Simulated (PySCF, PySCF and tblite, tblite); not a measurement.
# C₄H₇GeN₃O: a path driven as a shift of bonds, and NMR exchange, part 2 of 2

PySCF and tblite. Atoms count from 0.

## (10) Shieldings, end: revPBE/pcSseg-1

The job: settings as JSON, then the geometry in Å.

```
{"job": {"kind": "nmr", "xc": "revPBE", "basis": "pcSseg-1", "pop": false}, "charge": 0, "multiplicity": 1}
C     -2.614392     0.218827    -0.759157
C     -2.052066    -0.127459     0.591502
O     -2.731500    -0.365014     1.563389
C     -0.583309    -0.158054     0.652625
C      0.248534    -0.440393     1.755114
N      1.500560    -0.352478     1.352008
Ge     2.953391     0.203605    -0.940167
N      1.433528    -0.033981     0.072184
N      0.215209     0.092134    -0.386279
H     -2.268862    -0.508340    -1.490327
H     -2.242731     1.193931    -1.065389
H     -3.700131     0.225700    -0.721408
H     -0.020711    -0.687179     2.760554
H      2.423730     0.574520    -2.278130
H      3.679286    -1.097207    -0.911939
H      3.729725     1.282832    -0.268293
```

The log of the run:

```text
coarse grid: 65984 points
cycle   1  E = -2472.3336466292  dE =  9.061e-01  |g| = 1.408e+00  |ddm| = 4.097e+00
cycle   2  E = -2468.3473336303  dE =  3.986e+00  |g| = 3.452e+00  |ddm| = 5.104e+00
cycle   3  E = -2471.9551922020  dE = -3.608e+00  |g| = 1.536e+00  |ddm| = 5.164e+00
cycle   4  E = -2472.5032103592  dE = -5.480e-01  |g| = 5.240e-01  |ddm| = 1.180e+00
cycle   5  E = -2472.4968652753  dE =  6.345e-03  |g| = 5.535e-01  |ddm| = 7.216e-01
cycle   6  E = -2472.5626794063  dE = -6.581e-02  |g| = 2.171e-01  |ddm| = 5.315e-01
cycle   7  E = -2472.5717032834  dE = -9.024e-03  |g| = 7.777e-02  |ddm| = 2.178e-01
cycle   8  E = -2472.5724251854  dE = -7.219e-04  |g| = 5.085e-02  |ddm| = 9.320e-02
cycle   9  E = -2472.5729401570  dE = -5.150e-04  |g| = 2.055e-02  |ddm| = 5.350e-02
cycle  10  E = -2472.5730223032  dE = -8.215e-05  |g| = 7.856e-03  |ddm| = 1.919e-02
cycle  11  E = -2472.5730345868  dE = -1.228e-05  |g| = 1.541e-03  |ddm| = 8.178e-03
cycle  12  E = -2472.5730351148  dE = -5.279e-07  |g| = 5.444e-04  |ddm| = 2.028e-03
final grid: 139664 points
cycle  13  E = -2472.5730997589  dE =  1.243e-07  |g| = 1.067e-03  |ddm| = 2.800e-03
cycle  14  E = -2472.5730987294  dE =  1.029e-06  |g| = 2.320e-03  |ddm| = 2.954e-03
cycle  15  E = -2472.5730999913  dE = -1.262e-06  |g| = 4.650e-04  |ddm| = 2.223e-03
cycle  16  E = -2472.5731000380  dE = -4.669e-08  |g| = 3.044e-05  |ddm| = 4.376e-04
cycle  17  E = -2472.5731000382  dE = -1.869e-10  |g| = 1.351e-05  |ddm| = 4.394e-05
converged SCF energy = -2472.5731000382

GIAO shielding tensors (ppm)
atom      isotropic    diamagn.    paramagn.     s11        s22        s33       span
  0 C      152.030     251.217     -99.188    135.408    136.585    184.096     48.687
  1 C       -7.769     245.836    -253.605    -97.012    -21.038     94.742    191.754
  2 O     -301.765     398.018    -699.783   -874.235   -370.406    339.348   1213.583
  3 C       34.046     257.871    -223.824    -24.044     20.502    105.681    129.724
  4 C       44.801     250.734    -205.933    -37.238     40.081    131.559    168.796
  5 N      -99.329     326.337    -425.667   -312.446   -147.365    161.823    474.269
  6 Ge    1421.905    2755.660   -1333.756   1332.054   1373.713   1559.947    227.893
  7 N       -2.366     334.673    -337.038   -100.472     15.219     78.155    178.627
  8 N     -106.822     327.885    -434.707   -345.316   -133.824    158.673    503.989
  9 H       28.748      30.818      -2.070     25.074     29.653     31.518      6.443
 10 H       28.741      30.846      -2.105     25.050     29.684     31.490      6.439
 11 H       29.791      27.638       2.153     26.563     28.218     34.591      8.028
 12 H       23.603      32.368      -8.764     21.175     23.682     25.953      4.778
 13 H       26.532      29.164      -2.632     18.919     23.126     37.552     18.633
 14 H       26.570      28.657      -2.088     20.069     22.089     37.551     17.482
 15 H       26.561      28.652      -2.091     19.983     22.142     37.558     17.575
```

It took 57 s on 1 thread of Intel Xeon Platinum 8488C, shared host; peak memory 0.8 GiB.

This run: HOMO -5.71 eV, LUMO -2.29 eV; dipole 4.04 D.

## (11) Barriers, rates and exchange

The job: settings as JSON, then the geometry in Å.

```
{"job": {"smiles": "CC(=O)c1c[n]([GeH3])nn1", "charge": 0, "mult": 1, "motion": "shift", "what": "1,2-shift in an azole", "atoms": [6, 5, 7], "drives": [{"terms": [["d", [6, 5], 1], ["d", [6, 7], -1]], "neg": true, "n": 14}], "study": "path", "level": {"kind": "nmr", "xc": "revPBE", "basis": "pcSseg-1"}, "fields": [100, 360, 800], "first": 3, "seed": 475, "kind": "path"}, "charge": 0, "multiplicity": 1}
C     -3.085244     0.108799    -0.374886
C     -2.022580    -0.125372     0.659791
O     -2.250145    -0.382154     1.820802
C     -0.648527    -0.021551     0.149733
C      0.549946    -0.200820     0.823823
N      1.507663     0.010358    -0.093403
Ge     3.356504     0.000266    -0.127907
N      0.921279     0.305226    -1.270804
N     -0.338639     0.287477    -1.134260
H     -3.011855    -0.662324    -1.138899
H     -2.912496     1.065191    -0.862071
H     -4.069308     0.085192     0.084645
H      0.761491    -0.452550     1.843000
H      3.641252     0.355407    -1.536623
H      3.784690    -1.374894     0.269842
H      3.808369     1.010693     0.875805
```

The log of the run:

```text
stationary points (kcal/mol above the start)
  n  kind          group   xTB      DFT    lowest mode
  0  minimum      C1       0.00     0.00      33.8
  1  saddle       C1      10.14    22.60    -215.9
  2  minimum      Cs      -3.91    -3.37      13.3

GFN2-xTB energies: T/K, barrier G, reaction G (kcal/mol), k forward, k back (1/s)
 150.00     9.84    -3.84     0.0144   7.23e-08
 200.00     9.95    -3.90       55.3    0.00598
 250.00    10.08    -3.96   8.02e+03       5.49
 298.15    10.21    -4.02   2.03e+05        458
 350.00    10.36    -4.08   2.46e+06    1.4e+04
 400.00    10.52    -4.13   1.49e+07   1.65e+05
 500.00    10.84    -4.24    1.9e+08   5.32e+06

revPBE/pcSseg-1 + D3(BJ) energies: T/K, barrier G, reaction G (kcal/mol), k forward, k back (1/s)
 150.00    22.30    -3.30      1e-20    3.1e-25
 200.00    22.42    -3.36   1.33e-12   5.63e-16
 250.00    22.54    -3.42   1.02e-07   2.08e-10
 298.15    22.68    -3.48   0.000149   8.37e-07
 350.00    22.83    -3.54     0.0407   0.000503
 400.00    22.98    -3.59       2.32     0.0505
 500.00    23.31    -3.70        677       32.8
```

Barriers by level (kcal/mol; entropies in cal/(mol K)). Zero-point and thermal terms come from xTB in every row. ΔG‡ leaves symmetry out; the rate counts one path; effective ΔG‡, where given, is the barrier that would give that rate by Eyring's equation alone:

```csv
level,ΔE‡,with zero-point,ΔH‡,ΔS‡,ΔG‡ (298 K),ΔE of reaction,k at 298 K (1/s),effective ΔG‡
GFN2-xTB,10.14,9.60,9.08,-3.8,10.21,-3.91,2e+05,10.21
revPBE/pcSseg-1 + D3(BJ),22.60,22.06,21.54,-3.8,22.68,-3.37,0.00015,22.68
```

Sites that the driver pairs across this motion, and where their lines would merge (no couplings; faster rotations or exchange between molecules can average them sooner):

```csv
nucleus,sites: shielding (ppm),proton frequency (MHz),spread (Hz),coalescence (K),lines at 298 K
15N,N7: -135.8; N7 (end): -2.4,800,10828,not given,–
15N,N5: 8.0; N5 (end): -99.3,800,8707,not given,–
13C,C4: 53.4; C4 (end): 44.8,800,1734,not given,–
17O,O2: -294.5; O2 (end): -301.8,800,793,not given,–
15N,N8: -115.6; N8 (end): -106.8,800,714,not given,–
13C,C1: -9.0; C1 (end): -7.8,800,252,not given,–
13C,C3: 32.9; C3 (end): 34.0,800,237,not given,–
1H,"H9, H10, H11: 28.93; H9, H10, H11 (end): 29.09",800,131,not given,–
```

A dash: the driver gave no coalescence for this row (it judged the minor form too scarce).

Rows that set an atom against itself at the end compare its shielding in the two forms.

Lines of quadrupolar nuclei are broad, so their coalescence could hardly be seen.

## (12) Results

The summary covers parts 1 to 2.

| quantity | value |
| --- | --- |
| barrier (revPBE/pcSseg-1 + D3(BJ)) | ΔE‡ 22.6, ΔG‡(298 K) 22.7 kcal/mol |
| barrier (GFN2-xTB) | ΔE‡ 10.1 kcal/mol |
| rate at 298 K | 0.00015 s⁻¹ |
| end of the path | -3.4 kcal/mol from the start |

What this shows: DFT puts the top 22.6 kcal/mol above the start (xTB: 10.1); the rate from the DFT barrier is 0.00015 s⁻¹ at 298 K. An error of 1.4 kcal/mol changes that rate tenfold.
